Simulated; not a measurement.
# C₂H₄AlB: geometry optimisation

Aim: relax C₂H₄AlB at this level.

Computed with an electronic-structure code. Level: RKS PBE0-D4/def2-SVP.

## (1) Starting geometry

SMILES `[BH]1C=[CH][AlH]1`, 8 atoms, charge 0, spin multiplicity 1.

Atoms are counted from 1 here; the program's logs count them from 0.

Bond lengths: B1–C2 1.543 Å, B1–Al4 2.080 Å, B1–H5 1.214 Å, C2–C3 1.391 Å, C2–H6 1.110 Å, C3–Al4 1.963 Å, C3–H7 1.108 Å, Al4–H8 1.601 Å. Angles: C2–B1–Al4 82.8°, C2–B1–H5 126.2°, Al4–B1–H5 148.8°, B1–C2–C3 104.7°, B1–C2–H6 129.7°, C3–C2–H6 124.2°, C2–C3–Al4 91.1°, C2–C3–H7 122.0°, Al4–C3–H7 146.8°, B1–Al4–C3 70.1°, B1–Al4–H8 153.9°, C3–Al4–H8 130.8°.

Geometry (Å):

```xyz
8
charge 0, multiplicity 1
B    -0.9810    0.7081   -0.4267
C     0.3529    0.8224    0.3397
C     1.0343   -0.3522    0.0376
Al   -0.6572   -1.3293   -0.1592
H    -1.5400    1.6003   -1.0317
H     0.8172    1.7050    0.8282
H     2.1407   -0.4082    0.0490
H    -1.0747   -2.8032    0.3073
```

## (2) Relaxation

File input.yaml:

```yaml
crystal:
  periodic: [false, false, false]
  atoms:
    - { symbol: B, position_ang: [-0.980981, 0.708124, -0.426732] }
    - { symbol: C, position_ang: [0.352858, 0.82241, 0.339656] }
    - { symbol: C, position_ang: [1.034277, -0.352219, 0.037634] }
    - { symbol: Al, position_ang: [-0.657151, -1.329272, -0.159151] }
    - { symbol: H, position_ang: [-1.539978, 1.600281, -1.031745] }
    - { symbol: H, position_ang: [0.8172, 1.704976, 0.828198] }
    - { symbol: H, position_ang: [2.140718, -0.40817, 0.04901] }
    - { symbol: H, position_ang: [-1.074742, -2.803229, 0.307331] }
basis:
  gaussian: { orbitals: def2-SVP }
hamiltonian:
  xc: pbe0
  dispersion: d4
output:
  forces: true
relax:
  f_tol: 0.003
  max_steps: 120
```

On the command line:

```bash
$ dft run input.yaml --threads 1 --pin off --max-ram 2560MiB --backend cpu --events-out ev --progress --plain --runs-dir out
```

Log:

```text
Warning: RAYON_NUM_THREADS=1 ignored (pool sized by the plan → 1); use --threads N
The last accepted step is kept in <dir> (removed where the run ends without a failure and the disk answers)
Engine: dft, x86_64-unknown-linux-gnu
Functional definition: PBE0
  parameter a = 0.25
  parameter kappa = 0.804
  parameter beta = 0.06672455060314922
  exchange = (1 - a)*pbe_x(kappa = kappa, mu = beta*pi^2/3) + a*exact_x
  correlation = pbe_c(beta = beta)
887 factors; integrals over basis functions are off by at most 4.1e-4 eV
mean field evaluation 1: about -9393.8524 eV, gradient 4.2e1 eV
mean field evaluation 2: about -9387.3426 eV, gradient 6.1e1 eV
mean field evaluation 4: about -9399.0582 eV, gradient 2.8e0 eV
mean field evaluation 8: about -9399.1078 eV, gradient 3.8e-2 eV
mean field evaluation 16: about -9399.1078 eV, gradient 3.6e-5 eV
mean field -9399.10780376 eV, -345.4108408441 hartree, gradient 3.6e-5 eV, S^2 0.000000; 0 other end points of the search recorded, 0 dependent functions left out
the calculation of the forces begins
reference -9399.10783188 eV, -345.4108418777 hartree; 17, 17 occupied and 63, 63 virtual orbitals, 887 factors
relax step   1: F+E_penalty+E_count = -9399.23568511 eV  Δ(F+E_penalty+E_count) = +0.000e0 eV  max|allowed force component| = 3.382e-1 eV/Å  Δτ_max = 0.0000 Å  (26 SCF iters, accepted)
these checks for a lower state are left out or cut short: starts, cluster_reference, orbital_swaps, neighbouring_geometries, increment
887 factors; integrals over basis functions are off by at most 4.0e-4 eV
mean field -9399.11831714 eV, -345.4112272035 hartree, gradient 9.4e-6 eV, S^2 0.000000; 0 other end points of the search recorded, 0 dependent functions left out
the calculation of the forces begins
reference -9399.11834518 eV, -345.4112282340 hartree; 17, 17 occupied and 63, 63 virtual orbitals, 887 factors
relax step   2: F+E_penalty+E_count = -9399.24620846 eV  Δ(F+E_penalty+E_count) = -1.052e-2 eV  max|allowed force component| = 1.440e-1 eV/Å  Δτ_max = 0.0455 Å  (31 SCF iters, accepted)
these checks for a lower state are left out or cut short: starts, cluster_reference, orbital_swaps, neighbouring_geometries, increment
887 factors; integrals over basis functions are off by at most 4.0e-4 eV
mean field -9399.11984095 eV, -345.4112832028 hartree, gradient 1.0e-5 eV, S^2 0.000000; 0 other end points of the search recorded, 0 dependent functions left out
the calculation of the forces begins
reference -9399.11986892 eV, -345.4112842306 hartree; 17, 17 occupied and 63, 63 virtual orbitals, 887 factors
relax step   3: F+E_penalty+E_count = -9399.24768422 eV  Δ(F+E_penalty+E_count) = -1.476e-3 eV  max|allowed force component| = 8.177e-2 eV/Å  Δτ_max = 0.0186 Å  (32 SCF iters, accepted)
these checks for a lower state are left out or cut short: starts, cluster_reference, orbital_swaps, neighbouring_geometries, increment
887 factors; integrals over basis functions are off by at most 4.0e-4 eV
mean field evaluation 32: about -9399.1201 eV, gradient 3.5e-1 eV
mean field -9399.12055732 eV, -345.4113095286 hartree, gradient 1.0e-5 eV, S^2 0.000000; 0 other end points of the search recorded, 0 dependent functions left out
the calculation of the forces begins
reference -9399.12058530 eV, -345.4113105571 hartree; 17, 17 occupied and 63, 63 virtual orbitals, 887 factors
relax step   4: F+E_penalty+E_count = -9399.24835309 eV  Δ(F+E_penalty+E_count) = -6.689e-4 eV  max|allowed force component| = 4.168e-2 eV/Å  Δτ_max = 0.0055 Å  (24 SCF iters, accepted)
these checks for a lower state are left out or cut short: starts, cluster_reference, orbital_swaps, neighbouring_geometries, increment
887 factors; integrals over basis functions are off by at most 4.0e-4 eV
mean field -9399.12076727 eV, -345.4113172443 hartree, gradient 1.9e-5 eV, S^2 0.000000; 0 other end points of the search recorded, 0 dependent functions left out
the calculation of the forces begins
reference -9399.12079526 eV, -345.4113182729 hartree; 17, 17 occupied and 63, 63 virtual orbitals, 887 factors
relax step   5: F+E_penalty+E_count = -9399.24852135 eV  Δ(F+E_penalty+E_count) = -1.683e-4 eV  max|allowed force component| = 2.506e-2 eV/Å  Δτ_max = 0.0053 Å  (24 SCF iters, accepted)
these checks for a lower state are left out or cut short: starts, cluster_reference, orbital_swaps, neighbouring_geometries, increment
887 factors; integrals over basis functions are off by at most 4.0e-4 eV
mean field -9399.12102638 eV, -345.4113267664 hartree, gradient 2.5e-5 eV, S^2 0.000000; 0 other end points of the search recorded, 0 dependent functions left out
the calculation of the forces begins
reference -9399.12105437 eV, -345.4113277948 hartree; 17, 17 occupied and 63, 63 virtual orbitals, 887 factors
relax step   6: F+E_penalty+E_count = -9399.24871190 eV  Δ(F+E_penalty+E_count) = -1.905e-4 eV  max|allowed force component| = 1.886e-2 eV/Å  Δτ_max = 0.0118 Å  (25 SCF iters, accepted)
these checks for a lower state are left out or cut short: starts, cluster_reference, orbital_swaps, neighbouring_geometries, increment
887 factors; integrals over basis functions are off by at most 4.0e-4 eV
mean field -9399.12110802 eV, -345.4113297666 hartree, gradient 1.0e-5 eV, S^2 0.000000; 0 other end points of the search recorded, 0 dependent functions left out
the calculation of the forces begins
reference -9399.12113600 eV, -345.4113307950 hartree; 17, 17 occupied and 63, 63 virtual orbitals, 887 factors
relax step   7: F+E_penalty+E_count = -9399.24877490 eV  Δ(F+E_penalty+E_count) = -6.301e-5 eV  max|allowed force component| = 1.106e-2 eV/Å  Δτ_max = 0.0069 Å  (24 SCF iters, accepted)
these checks for a lower state are left out or cut short: starts, cluster_reference, orbital_swaps, neighbouring_geometries, increment
887 factors; integrals over basis functions are off by at most 4.0e-4 eV
mean field -9399.12111762 eV, -345.4113301194 hartree, gradient 9.4e-6 eV, S^2 0.000000; 0 other end points of the search recorded, 0 dependent functions left out
the calculation of the forces begins
reference -9399.12114560 eV, -345.4113311476 hartree; 17, 17 occupied and 63, 63 virtual orbitals, 887 factors
relax step   8: F+E_penalty+E_count = -9399.24879907 eV  Δ(F+E_penalty+E_count) = -2.416e-5 eV  max|allowed force component| = 3.218e-3 eV/Å  Δτ_max = 0.0045 Å  (25 SCF iters, accepted)
these checks for a lower state are left out or cut short: starts, cluster_reference, orbital_swaps, neighbouring_geometries, increment
887 factors; integrals over basis functions are off by at most 4.0e-4 eV
mean field evaluation 64: about -9399.1211 eV, gradient 1.1e-4 eV
mean field -9399.12109003 eV, -345.4113291054 hartree, gradient 1.0e-5 eV, S^2 0.000000; 0 other end points of the search recorded, 0 dependent functions left out
the calculation of the forces begins
reference -9399.12111801 eV, -345.4113301336 hartree; 17, 17 occupied and 63, 63 virtual orbitals, 887 factors
relax step   9: F+E_penalty+E_count = -9399.24879051 eV  Δ(F+E_penalty+E_count) = +8.561e-6 eV  max|allowed force component| = 1.224e-2 eV/Å  Δτ_max = 0.0029 Å  (24 SCF iters, rejected (line search))
these checks for a lower state are left out or cut short: starts, cluster_reference, orbital_swaps, neighbouring_geometries, increment
887 factors; integrals over basis functions are off by at most 4.0e-4 eV
mean field -9399.12111860 eV, -345.4113301555 hartree, gradient 4.7e-5 eV, S^2 0.000000; 0 other end points of the search recorded, 0 dependent functions left out
the calculation of the forces begins
reference -9399.12114658 eV, -345.4113311838 hartree; 17, 17 occupied and 63, 63 virtual orbitals, 887 factors
relax step  10: F+E_penalty+E_count = -9399.24880214 eV  Δ(F+E_penalty+E_count) = -3.077e-6 eV  max|allowed force component| = 1.410e-3 eV/Å  Δτ_max = 0.0014 Å  (20 SCF iters, accepted)
887 factors; integrals over basis functions are off by at most 4.0e-4 eV
mean field -9399.12111860 eV, -345.4113301555 hartree, gradient 4.7e-5 eV, S^2 0.000000; 1 other end points of the search recorded, 0 dependent functions left out
the calculation of the forces begins
reference -9399.12114658 eV, -345.4113311838 hartree; 17, 17 occupied and 63, 63 virtual orbitals, 887 factors
Total energy: -9399.24883012 eV, -345.4160234674 hartree
Atom 0 at    -0.990124     0.705198    -0.420312 Å, force    -0.000297     0.000183     0.001056 eV/Å
Atom 1 at     0.365275     0.823387     0.307713 Å, force     0.000016     0.000672    -0.001410 eV/Å
Atom 2 at     1.037034    -0.356464     0.062437 Å, force     0.000035     0.000508    -0.000346 eV/Å
Atom 3 at    -0.645206    -1.322547    -0.149665 Å, force    -0.000680     0.000011    -0.000146 eV/Å
Atom 4 at    -1.574401     1.599478    -0.981307 Å, force     0.000871    -0.000598     0.000187 eV/Å
Atom 5 at     0.840086     1.715025     0.747753 Å, force    -0.000372    -0.000571     0.000145 eV/Å
Atom 6 at     2.132697    -0.422238     0.119218 Å, force    -0.000019    -0.000331     0.000549 eV/Å
Atom 7 at    -1.073159    -2.798938     0.258365 Å, force     0.000446     0.000127    -0.000035 eV/Å
Dipole moment:     0.185546    -0.021432     0.050740 e Å
```

Wall time 12 s (1 thread of AMD EPYC 9R45 (Zen 5), shared host); peak memory 0.17 GiB.

Relaxation path:

```
step  energy from step 1 (eV)  largest force component (eV/Å)
   1                   0.0000                          0.3382
   2                  -0.0105                          0.1440
   3                  -0.0120                          0.0818
   4                  -0.0127                          0.0417
   5                  -0.0128                          0.0251
   6                  -0.0130                          0.0189
   7                  -0.0131                          0.0111
   8                  -0.0131                          0.0032
   9                  -0.0131                          0.0122
  10                  -0.0131                          0.0014
```

Close pairs (by a distance rule), those that changed most:

```
  bond  before (Å)  after (Å)  change (Å)
C3–Al4       1.963      1.951      -0.012
 C2–C3       1.391      1.380      -0.011
Al4–H8       1.601      1.590      -0.011
 C3–H7       1.108      1.099      -0.009
 C2–H6       1.110      1.102      -0.009
 B1–H5       1.214      1.207      -0.008
B1–Al4       2.080      2.075      -0.006
 B1–C2       1.543      1.543      +0.001
```

## (3) What came out

| quantity | value |
| --- | --- |
| energy gained | 0.0131 eV |
| root mean square move | 0.051 Å |
| dipole moment | 0.93 D |

Bond lengths: B1–C2 1.543 Å, B1–Al4 2.075 Å, B1–H5 1.207 Å, C2–C3 1.380 Å, C2–H6 1.102 Å, C3–Al4 1.951 Å, C3–H7 1.099 Å, Al4–H8 1.590 Å. Angles: C2–B1–Al4 82.4°, C2–B1–H5 126.0°, Al4–B1–H5 150.0°, B1–C2–C3 106.2°, B1–C2–H6 129.0°, C3–C2–H6 123.6°, C2–C3–Al4 91.3°, C2–C3–H7 121.8°, Al4–C3–H7 146.7°, B1–Al4–C3 71.0°, B1–Al4–H8 153.6°, C3–Al4–H8 131.6°. No frequencies were computed here.
